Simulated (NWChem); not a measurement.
Species: C3H3Br; SMILES C=C=CBr

All runs: NWChem. Pople sets run with spherical d functions. Medium grid unless said otherwise, to which SCAN and Minnesota functionals are sensitive. All runs use the structure optimised with PBE-D3(BJ)/def2-SVP. Hybrids' shares of exact exchange are those that their runs print; pure functionals count as 0. The functionals differ in more than this share.

```csv
row,share of exact exchange,highest occupied level (eV)
PBE/6-31G*,0.00,-5.91
"LDA (Slater exchange, PW92)/6-31G*",0.00,-6.03
B3LYP/6-31G*,0.20,-6.84
M06/6-31G*,0.27,-7.12
MN15/6-31G*,0.44,-7.76
BHandHLYP/6-31G*,0.50,-8.13
Hartree-Fock/6-31G*,1.00,withheld
```

Q: Fit a straight line of the last column on the one before it, predict the withheld value, and compare with the run.

A: 
1. Means of the 6 shown rows: x = 0.235, y = -6.965. Slope Σ(x − x̄)(y − ȳ)/Σ(x − x̄)² = -0.9492/0.2252 = -4.216; intercept -5.974.
2. The shown rows scatter about the line by 0.050 (root mean square); the largest residual is +0.07, at MN15/6-31G*.
3. At x = 1.00 (Hartree-Fock/6-31G*; beyond the shown range) the line gives -10.19.
4. The run gives -9.74, +0.45 from the line, 9.0 times the scatter.
